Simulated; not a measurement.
# YScO3: the cell at several levels of theory

Cell and atoms of YScO3, A-type host are relaxed in turn with PBE, r2SCAN and PBEsol. This is a trial cell built on a prototype, not taken from a measured structure, and it needn't be the compound's ground state.

Code: an electronic-structure code. PAW datasets, plane waves, zero pressure. The cell comes from a prototype generator: it can be a known phase or a hypothetical one. Spin polarisation is off.

### 1 The structure to begin with

Space group P3m1 (No. 156), trigonal; a = 3.641 Å, c = 5.662 Å in the conventional setting, 13.00 Å³ an atom. Around Y lie 7 O at 2.19–2.52 Å; around Sc lie 7 O at 2.19–2.52 Å; around O lie 3 Sc at 2.19 Å and 1 Y at 2.26 Å; around O lie 3 Y at 2.19 Å and 1 Sc at 2.26 Å; around O lie 3 Sc at 2.52 Å and 3 Y at 2.52 Å.

As a file:

```
Y Sc O
1.0
     3.64133    0.00000    0.00000
    -1.82066    3.15348    0.00000
     0.00000    0.00000    5.66189
Y Sc O
1 1 3
Direct
  0.00000 0.00000 0.75376
  0.66667 0.33333 0.24624
  0.00000 0.00000 0.35411
  0.66667 0.33333 0.64589
  0.33333 0.66667 0.00000
```

### 2 Relaxation with PBE

input.yaml reads:

```yaml
crystal:
  lattice:
    - [3.64132969, 0.0, 0.0]
    - [-1.82066484, 3.15348401, 0.0]
    - [0.0, 0.0, 5.66189149]
  atoms:
    - { symbol: "Y", position: [0.0, 0.0, 0.75376432] }
    - { symbol: Sc, position: [0.66666667, 0.33333333, 0.24623568] }
    - { symbol: O, position: [0.0, 0.0, 0.35410935] }
    - { symbol: O, position: [0.66666667, 0.33333333, 0.64589065] }
    - { symbol: O, position: [0.33333333, 0.66666667, 0.0] }
kpoints:
  mp_grid: { grid: [12, 12, 4] }
hamiltonian:
  xc: pbe
scf:
  occupations: { method: fermi_dirac, width: 0.02 }
relax:
  f_tol: 0.005
  cell: {}
```

Run with:

```
> dft run input.yaml --threads 4 --pin off --max-ram 6451MiB --backend cpu --events-out ev --progress --plain --runs-dir out
```

The program printed:

```text
Warning: RAYON_NUM_THREADS=4 ignored (pool sized by the plan → 4); use --threads N
Engine: dft, aarch64-unknown-linux-gnu
Pseudopotentials: kind: paw
Pseudopotential: Y, paw, valence charge 11, recommended cutoff 420 eV (normal), Y.paw
Pseudopotential: Sc, paw, valence charge 11, recommended cutoff 420 eV (normal), Sc.paw
Pseudopotential: O, paw, valence charge 6, recommended cutoff 420 eV (normal), O.paw
Functional definition: PBE
  parameter kappa = 0.804
  parameter beta = 0.06672455060314922
  exchange = pbe_x(kappa = kappa, mu = beta*pi^2/3)
  correlation = pbe_c(beta = beta)
Crystal: 5 atoms, lattice volume = 65.015 Å³
Basis set: ecut = 420 eV, 1243 PW (Γ), exchange–correlation on 50×50×80 points (8 copies of the dense FFT grid, shifted against one another)
Bands: 25, of which v1, the nominal top of the filled ones, is band 20 counted from 1 (19 counted from 0)
Symmetry: 6 space group operations
Space group: P3m1 (ITA 156), of the structure as read, at distance tolerance 4.0e-5 Å
k-points: 69 of 576 (time reversal used)
Non-local potential: Y, projectors of the file, l = 0: 3, l = 1: 2, l = 2: 2, l = 3: 1
Non-local potential: Sc, projectors of the file, l = 0: 3, l = 1: 2, l = 2: 3, l = 3: 1
Non-local potential: O, projectors of the file, l = 0: 2, l = 1: 2, l = 2: 1
PAW form: soft (Blöchl's): semilocal exchange-correlation on the pseudo side does not see the compensation charge
PAW one-centre angular grid: Y, 590 points (default); XC on 64 Gauss nodes
PAW one-centre angular grid: Sc, 590 points (default); XC on 64 Gauss nodes
PAW one-centre angular grid: O, 110 points (default); XC on 64 Gauss nodes
Initial density: superposition of atomic densities (neutral atoms: chi_scale 0, normalization atom), corrected by the library's trained network
Initial wavefunctions: pseudopotential atomic-orbital guess
Functional: x = pbe(κ = 0.804, μ = 0.2195149727645171), c = pbe(β = 0.06672455060314922)
SCF iter   1: F=—  HF=-7696.238577 eV  |F-HF|=—  |Δ(HF+E_count)|=         —  Δρ=2.12e-3  dr2=2.55e-3  ethr=1.77e-3  ⟨swp⟩=5.2  Hψ=7331  notcnv=0
preconditioner: auto → Resta (q_TF=auto, 2.516 Å⁻¹)  ε∞=4.0  [insulator: Δε(μ)=3.436 eV  Ē_g=16.041 eV  σ=0.020 eV  W_gap=1.00  n_scr=22 (ndim 8)  ℏωp=27.6 eV  f_vac=0.018  D(μ)=0.00/eV (n_scr^D=0)  ε∞_Penn≈4.0]
SCF iter   2: F=—  HF=-7696.238459 eV  |F-HF|=—  |Δ(HF+E_count)|=   1.18e-4  Δρ=1.20e-3  dr2=4.66e-4  ethr=6.37e-6  ⟨swp⟩=2.2  Hψ=3297  notcnv=0  defer=69
SCF iter   3: F=—  HF=-7696.238684 eV  |F-HF|=—  |Δ(HF+E_count)|=   2.25e-4  Δρ=5.71e-4  dr2=1.46e-4  ethr=1.17e-6  ⟨swp⟩=2.0  Hψ=2278  notcnv=0  defer=69
SCF iter   4: F=—  HF=-7696.238813 eV  |F-HF|=—  |Δ(HF+E_count)|=   1.30e-4  Δρ=1.53e-4  dr2=1.26e-5  ethr=3.65e-7  ⟨swp⟩=2.0  Hψ=2655  notcnv=0  defer=69
SCF iter   5: F=—  HF=-7696.238743 eV  |F-HF|=—  |Δ(HF+E_count)|=   7.05e-5  Δρ=6.67e-5  dr2=2.07e-6  ethr=3.16e-8  ⟨swp⟩=2.0  Hψ=2581  notcnv=0  defer=69
SCF iter   6: F=—  HF=-7696.238744 eV  |F-HF|=—  |Δ(HF+E_count)|=   1.01e-6  Δρ=1.68e-5  dr2=1.60e-7  ethr=5.18e-9  ⟨swp⟩=2.0  Hψ=2277  notcnv=0  defer=69
SCF iter   7: F=-7696.238744 eV  HF=-7696.238744 eV  |F-HF|=1.05e-8  |Δ(HF+E_count)|=   1.71e-7  Δρ=7.46e-6  dr2=3.24e-8  ethr=2.50e-10  ⟨swp⟩=4.0  Hψ=5361  notcnv=0
SCF 1 converged in 7 iterations: F = -7696.238744 eV  dr2 = 3.24e-8
relax step   1: F+E_penalty+E_count = -7696.23874402 eV  Δ(F+E_penalty+E_count) = +0.000e0 eV  max|allowed force component| = 1.610e0 eV/Å  Δτ_max = 0.0000 Å  P = -6.879 GPa  Ω = 65.015 Å³  (7 SCF iters, dr2 threshold 1.00e-7 eV, accepted)
Crystal: 5 atoms, lattice volume = 62.966 Å³
Basis set: ecut = 420 eV, 1237 PW (Γ), exchange–correlation on 50×50×80 points (8 copies of the dense FFT grid, shifted against one another)
Initial density: handed on by an earlier stage of this run
Initial wavefunctions: those handed on with the density
iter 1 solved again at ethr=3.07e-4 eV; its pass at ethr=3.10e-3 eV (dr2=1.23e-1 eV) is discarded
SCF iter   1: F=—  HF=-7696.452520 eV  |F-HF|=—  |Δ(HF+E_count)|=         —  Δρ=1.35e-2  dr2=1.23e-1  ethr=3.07e-4  ⟨swp⟩=1.0  Hψ=9729  notcnv=0
preconditioner: auto → Resta (q_TF=auto, 2.530 Å⁻¹)  ε∞=3.9  [insulator: Δε(μ)=3.493 eV  Ē_g=16.542 eV  σ=0.020 eV  W_gap=1.00  n_scr=22 (ndim 8)  ℏωp=28.1 eV  f_vac=0.006  D(μ)=0.00/eV (n_scr^D=0)  ε∞_Penn≈3.9]
SCF iter   2: F=—  HF=-7696.429383 eV  |F-HF|=—  |Δ(HF+E_count)|=   2.31e-2  Δρ=5.73e-3  dr2=1.88e-2  ethr=3.07e-4  ⟨swp⟩=2.6  Hψ=2823  notcnv=0  defer=3
SCF iter   3: F=—  HF=-7696.427164 eV  |F-HF|=—  |Δ(HF+E_count)|=   2.22e-3  Δρ=2.87e-3  dr2=4.62e-3  ethr=4.71e-5  ⟨swp⟩=2.4  Hψ=2784  notcnv=0  defer=30
SCF iter   4: F=—  HF=-7696.427025 eV  |F-HF|=—  |Δ(HF+E_count)|=   1.39e-4  Δρ=8.35e-4  dr2=3.27e-4  ethr=1.16e-5  ⟨swp⟩=2.1  Hψ=2671  notcnv=0  defer=44
SCF iter   5: F=—  HF=-7696.427313 eV  |F-HF|=—  |Δ(HF+E_count)|=   2.88e-4  Δρ=4.44e-4  dr2=9.92e-5  ethr=8.18e-7  ⟨swp⟩=2.0  Hψ=2568  notcnv=0  defer=46
SCF iter   6: F=—  HF=-7696.427316 eV  |F-HF|=—  |Δ(HF+E_count)|=   2.77e-6  Δρ=1.21e-4  dr2=1.07e-5  ethr=2.48e-7  ⟨swp⟩=2.0  Hψ=2391  notcnv=0  defer=46
SCF iter   7: F=—  HF=-7696.427326 eV  |F-HF|=—  |Δ(HF+E_count)|=   1.04e-5  Δρ=6.22e-5  dr2=2.38e-6  ethr=2.66e-8  ⟨swp⟩=2.0  Hψ=2440  notcnv=0  defer=46
SCF iter   8: F=-7696.427327 eV  HF=-7696.427327 eV  |F-HF|=5.20e-8  |Δ(HF+E_count)|=   3.03e-7  Δρ=2.55e-5  dr2=3.64e-7  ethr=1.25e-9  ⟨swp⟩=2.9  Hψ=5966  notcnv=0
SCF 2 converged in 8 iterations: F = -7696.427327 eV  dr2 = 3.64e-7
relax step   2: F+E_penalty+E_count = -7696.42732662 eV  Δ(F+E_penalty+E_count) = -1.886e-1 eV  max|allowed force component| = 1.148e0 eV/Å  Δτ_max = 0.1274 Å  P = -0.385 GPa  Ω = 62.966 Å³  energy of the carried Pulay correction = +7.046e-3 eV  (8 SCF iters, dr2 threshold 5.00e-7 eV, accepted)
Crystal: 5 atoms, lattice volume = 62.198 Å³
Basis set: ecut = 420 eV, 1213 PW (Γ), exchange–correlation on 50×50×80 points (8 copies of the dense FFT grid, shifted against one another)
iter 1 solved again at ethr=5.53e-5 eV; its pass at ethr=3.10e-3 eV (dr2=2.21e-2 eV) is discarded
SCF iter   1: F=—  HF=-7696.515578 eV  |F-HF|=—  |Δ(HF+E_count)|=         —  Δρ=5.55e-3  dr2=2.33e-2  ethr=5.53e-5  ⟨swp⟩=1.4  Hψ=9767  notcnv=0
preconditioner: auto → Resta (q_TF=auto, 2.535 Å⁻¹)  ε∞=3.9  [insulator: Δε(μ)=3.638 eV  Ē_g=16.581 eV  σ=0.020 eV  W_gap=1.00  n_scr=22 (ndim 8)  ℏωp=28.3 eV  f_vac=0.013  D(μ)=0.00/eV (n_scr^D=0)  ε∞_Penn≈3.9]
SCF iter   2: F=—  HF=-7696.511142 eV  |F-HF|=—  |Δ(HF+E_count)|=   4.44e-3  Δρ=2.65e-3  dr2=4.36e-3  ethr=5.53e-5  ⟨swp⟩=2.7  Hψ=2940  notcnv=0
SCF iter   3: F=—  HF=-7696.510432 eV  |F-HF|=—  |Δ(HF+E_count)|=   7.10e-4  Δρ=1.52e-3  dr2=1.49e-3  ethr=1.09e-5  ⟨swp⟩=2.2  Hψ=2955  notcnv=0
SCF iter   4: F=—  HF=-7696.510190 eV  |F-HF|=—  |Δ(HF+E_count)|=   2.42e-4  Δρ=3.40e-4  dr2=5.69e-5  ethr=3.71e-6  ⟨swp⟩=2.1  Hψ=2336  notcnv=0
SCF iter   5: F=—  HF=-7696.510280 eV  |F-HF|=—  |Δ(HF+E_count)|=   9.01e-5  Δρ=8.97e-5  dr2=4.60e-6  ethr=1.42e-7  ⟨swp⟩=2.6  Hψ=3027  notcnv=0
SCF iter   6: F=—  HF=-7696.510281 eV  |F-HF|=—  |Δ(HF+E_count)|=   9.12e-7  Δρ=5.74e-5  dr2=1.51e-6  ethr=1.15e-8  ⟨swp⟩=2.0  Hψ=2544  notcnv=0
SCF iter   7: F=-7696.510281 eV  HF=-7696.510281 eV  |F-HF|=4.62e-8  |Δ(HF+E_count)|=   3.98e-8  Δρ=1.28e-5  dr2=8.55e-8  ethr=1.25e-9  ⟨swp⟩=4.0  Hψ=5394  notcnv=0
SCF 3 converged in 7 iterations: F = -7696.510281 eV  dr2 = 8.55e-8
relax step   3: F+E_penalty+E_count = -7696.51028107 eV  Δ(F+E_penalty+E_count) = -8.295e-2 eV  max|allowed force component| = 5.960e-1 eV/Å  Δτ_max = 0.0661 Å  P = +0.533 GPa  Ω = 62.198 Å³  energy of the carried Pulay correction = +9.746e-3 eV  (7 SCF iters, dr2 threshold 5.00e-7 eV, accepted)
[... from here on, the SCF cycles and remarks between the steps are left out ...]
relax step   4: F+E_penalty+E_count = -7696.57796619 eV  Δ(F+E_penalty+E_count) = -6.769e-2 eV  max|allowed force component| = 1.161e-1 eV/Å  Δτ_max = 0.0800 Å  P = -1.291 GPa  Ω = 63.188 Å³  energy of the carried Pulay correction = +6.273e-3 eV  (7 SCF iters, dr2 threshold 5.00e-7 eV, accepted)
relax step   5: F+E_penalty+E_count = -7696.58421533 eV  Δ(F+E_penalty+E_count) = -6.249e-3 eV  max|allowed force component| = 5.866e-2 eV/Å  Δτ_max = 0.0155 Å  P = -0.177 GPa  Ω = 62.897 Å³  energy of the carried Pulay correction = +7.289e-3 eV  (6 SCF iters, dr2 threshold 5.00e-7 eV, accepted)
relax step   6: F+E_penalty+E_count = -7696.58500655 eV  Δ(F+E_penalty+E_count) = -7.912e-4 eV  max|allowed force component| = 2.336e-2 eV/Å  Δτ_max = 0.0090 Å  P = +0.044 GPa  Ω = 62.880 Å³  energy of the carried Pulay correction = +7.349e-3 eV  (5 SCF iters, dr2 threshold 3.42e-7 eV, accepted)
relax step   7: F+E_penalty+E_count = -7696.58495838 eV  Δ(F+E_penalty+E_count) = +4.817e-5 eV  max|allowed force component| = 1.345e-2 eV/Å  Δτ_max = 0.0019 Å  P = +0.043 GPa  Ω = 62.917 Å³  energy of the carried Pulay correction = +7.218e-3 eV  (4 SCF iters, dr2 threshold 1.37e-7 eV, accepted)
relax step   8: F+E_penalty+E_count = -7696.58492755 eV  Δ(F+E_penalty+E_count) = +3.084e-5 eV  max|allowed force component| = 7.670e-3 eV/Å  Δτ_max = 0.0013 Å  P = -0.019 GPa  Ω = 62.932 Å³  energy of the carried Pulay correction = +7.166e-3 eV  (6 SCF iters, dr2 threshold 1.13e-8 eV, accepted)
relax step   9: F+E_penalty+E_count = -7696.58496678 eV  Δ(F+E_penalty+E_count) = -3.924e-5 eV  max|allowed force component| = 9.448e-4 eV/Å  Δτ_max = 0.0004 Å  P = +0.001 GPa  Ω = 62.922 Å³  energy of the carried Pulay correction = +7.202e-3 eV  (5 SCF iters, dr2 threshold 3.68e-9 eV, accepted)
relax step  10: F+E_penalty+E_count = -7696.58108250 eV  Δ(F+E_penalty+E_count) = +3.884e-3 eV  max|allowed force component| = 1.236e-3 eV/Å  Δτ_max = 0.0000 Å  P = -0.128 GPa  Ω = 62.922 Å³  stress off target by 2.45e-1 GPa  SCF on the basis re-selected at this cell (its energy is not comparable with the rows above)  (7 SCF iters)
relax step  11: F+E_penalty+E_count = -7696.58136921 eV  Δ(F+E_penalty+E_count) = -2.867e-4 eV  max|allowed force component| = 1.548e-2 eV/Å  Δτ_max = 0.0021 Å  P = +0.072 GPa  Ω = 62.867 Å³  energy of the carried Pulay correction = +1.848e-4 eV  (4 SCF iters, dr2 threshold 1.50e-7 eV, accepted)
relax step  12: F+E_penalty+E_count = -7696.58127458 eV  Δ(F+E_penalty+E_count) = +9.463e-5 eV  max|allowed force component| = 5.707e-3 eV/Å  Δτ_max = 0.0025 Å  P = +0.009 GPa  Ω = 62.904 Å³  energy of the carried Pulay correction = +5.452e-5 eV  (5 SCF iters, dr2 threshold 2.03e-8 eV, accepted)
relax step  13: F+E_penalty+E_count = -7696.58125236 eV  Δ(F+E_penalty+E_count) = +2.222e-5 eV  max|allowed force component| = 1.881e-3 eV/Å  Δτ_max = 0.0005 Å  P = -0.010 GPa  Ω = 62.911 Å³  energy of the carried Pulay correction = +3.074e-5 eV  (5 SCF iters, dr2 threshold 2.04e-9 eV, accepted)
iter 1 solved again at ethr=9.05e-9 eV; its pass at ethr=3.10e-3 eV (dr2=3.62e-6 eV) is discarded
SCF iter   1: F=—  HF=-7696.581472 eV  |F-HF|=—  |Δ(HF+E_count)|=         —  Δρ=3.60e-5  dr2=6.34e-8  ethr=9.05e-9  ⟨swp⟩=3.0  Hψ=12532  notcnv=0
SCF iter   2: F=—  HF=-7696.581270 eV  |F-HF|=—  |Δ(HF+E_count)|=   2.02e-4  Δρ=1.94e-5  dr2=3.71e-8  ethr=1.59e-10  ⟨swp⟩=2.3  Hψ=3156  notcnv=0
SCF iter   3: F=—  HF=-7696.581271 eV  |F-HF|=—  |Δ(HF+E_count)|=   9.27e-7  Δρ=1.20e-5  dr2=5.14e-9  ethr=9.28e-11  ⟨swp⟩=2.0  Hψ=2340  notcnv=0
SCF iter   4: F=—  HF=-7696.581271 eV  |F-HF|=—  |Δ(HF+E_count)|=   7.00e-7  Δρ=1.94e-6  dr2=3.16e-10  ethr=1.28e-11  ⟨swp⟩=2.0  Hψ=2687  notcnv=0
SCF iter   5: F=—  HF=-7696.581271 eV  |F-HF|=—  |Δ(HF+E_count)|=   1.70e-8  Δρ=5.20e-7  dr2=1.32e-10  ethr=1.00e-12  ⟨swp⟩=2.0  Hψ=2553  notcnv=0
SCF iter   6: F=-7696.581271 eV  HF=-7696.581271 eV  |F-HF|=2.91e-11  |Δ(HF+E_count)|=  1.55e-11  Δρ=1.91e-7  dr2=1.46e-11  ethr=1.00e-12  ⟨swp⟩=2.6  Hψ=5780  notcnv=0
SCF 14 converged in 6 iterations: F = -7696.581271 eV  dr2 = 1.46e-11
relax step  14: F+E_penalty+E_count = -7696.58127138 eV  Δ(F+E_penalty+E_count) = -1.902e-5 eV  max|allowed force component| = 1.874e-3 eV/Å  Δτ_max = 0.0000 Å  P = -0.010 GPa  Ω = 62.911 Å³  stress off target by 2.14e-2 GPa  SCF on the basis re-selected at this cell (its energy is not comparable with the rows above)  (6 SCF iters)
basis re-selected at this cell: Δ(F+E_penalty+E_count) = -1.902e-5 eV, ΔP = -0.000 GPa vs the last step (what re-selecting the basis moved, of the pressure what is left beyond the Pulay correction that the steps carried, after the strain that the cell walked since its last selection, with what the two solves' SCF thresholds leave and, on support functions, any second-order correction that the steps lacked; it is no measure of the basis error at this ecutwfc). This SCF's stress stands 2.14e-2 GPa from its target on what of the cell is left free (relax.cell.stress_tol is 5.00e-2 GPa) and its largest allowed force component is 1.87e-3 eV/Å (relax.f_tol is 5.00e-3 eV/Å): within both
SCF converged after 6 iterations
Free energy (F): -7696.581271 eV
Harris-Foulkes:  -7696.581271 eV  (|F-HF|=2.91e-11)
Internal energy: -7696.581271 eV  (E = F + TS)
E sigma→0 (E₀):  -7696.581271 eV
Fermi energy:    11.320744 eV
--- Per-component energies (eV) ---
  E_band       = -205.022686
  E_kinetic    = 1097.666201
  E_local      = -2139.828418  (includes V_loc(G=0)·N_el)
  E_nonlocal   = 271.778425
  E_hartree    = 728.507489
  E_xc         = -504.279428
  E_vxc        = -617.647622  (∫ρ·V_xc dr)
  E_paw        = -4253.510658  (= ΣΔE_a)
  E_vpaw       = -274.013644  (= ΣTr[D̂ρ^β])
  E_aug_tail   = 0.007375  (compensation charges beyond the density's cutoff)
  E_ewald      = -2896.922258
  E_smearing   = -0.000000  (= −TS)
  E_closure    = -0.000000  (closes the sum)
  Σ components = -7696.581271   (vs F -7696.581271, Δ=0.00e0)
--- Forces (eV/Å), atoms counted from 1 ---
  atom   1  Y      0.00000000     0.00000000    -0.00107552
  atom   2  Sc    -0.00000000     0.00000000     0.00187671
  atom   3  O      0.00000000    -0.00000000    -0.00106943
  atom   4  O     -0.00000000     0.00000000    -0.00086738
  atom   5  O     -0.00000000     0.00000000     0.00114730
  max |Σ_I F_I| component: 1.17e-5 eV/Å
--- Stress (GPa, compression-positive) ---
       -0.021400       0.000000       0.000000
        0.000000      -0.021400       0.000000
        0.000000      -0.000000       0.011869
  P = ⅓ Tr σ = -0.0103 GPa (-0.103 kbar)
--- Relaxed structure (12 steps of the walk, 12 accepted, 2 SCFs on fresh bases) ---
  F+E_penalty+E_count = -7696.58127138 eV   max|allowed force component| = 1.874e-3 eV/Å   (the final SCF, on the basis selected at the relaxed cell)
  cell:  # Å, volume = 62.9109 Å³
    - [3.539720001139514, -2.8061978587536126e-9, -1.1358248036252824e-19]
    - [-1.7698599981395184, 3.0654874446738, 1.0890690058854803e-18]
    - [-1.7660902167495736e-19, 1.853392842374791e-18, 5.797725265199053]
  atoms:
    - { symbol: Y, position: [-5.527809285871831e-17, 1.4802973708579316e-17, 0.7738519117637649] }
    - { symbol: Sc, position: [0.6666666666666666, 0.33333333333333326, 0.27171652158617915] }
    - { symbol: O, position: [-4.757036872595082e-17, 1.4802973711561433e-17, 0.3295476686873913] }
    - { symbol: O, position: [0.6666666666666666, 0.33333333333333326, 0.6298374937816223] }
    - { symbol: O, position: [0.33333333333333326, 0.6666666666666669, -0.004953595818957397] }
```

Wall time 32 s (4 threads of Arm Neoverse V2, shared host); peak memory 0.49 GiB.

The steps:

| step | energy change (meV/atom) | largest force (eV/Å) | pressure (GPa) | volume (Å³/atom) |
| --- | --- | --- | --- | --- |
| 1 | 0.0 | 1.6101 | -6.88 | 13.003 |
| 2 | -37.7 | 1.1481 | -0.38 | 12.593 |
| 3 | -54.3 | 0.5960 | 0.53 | 12.440 |
| 4 | -67.8 | 0.1161 | -1.29 | 12.638 |
| 5 | -69.1 | 0.0587 | -0.18 | 12.579 |
| 6 | -69.3 | 0.0234 | 0.04 | 12.576 |
| 7 | -69.2 | 0.0135 | 0.04 | 12.583 |
| 8 | -69.2 | 0.0077 | -0.02 | 12.586 |
| 9 | -69.2 | 0.0009 | 0.00 | 12.584 |
| 10 | -68.5 | 0.0012 | -0.13 | 12.584 |
| 11 | -68.5 | 0.0155 | 0.07 | 12.573 |
| 12 | -68.5 | 0.0057 | 0.01 | 12.581 |
| 13 | -68.5 | 0.0019 | -0.01 | 12.582 |
| 14 | -68.5 | 0.0019 | -0.01 | 12.582 |

Step 10 solves the same cell on a plane-wave basis chosen anew, so the energy can jump there without a move.

The table lists every geometry solved, with passes on a fresh basis, whose energies don't compare exactly with the rows above.

|  | before | after | change |
| --- | --- | --- | --- |
| a (Å) | 3.641 | 3.540 | -2.79 % |
| c (Å) | 5.662 | 5.798 | +2.40 % |
| volume (Å³/atom) | 13.003 | 12.582 | -3.24 % |
| shortest distance (Å) | 2.189 | 2.071 | -5.40 % |
| space group | P3m1 | P3m1 | same |

(Part 1 of 2 ends here.)
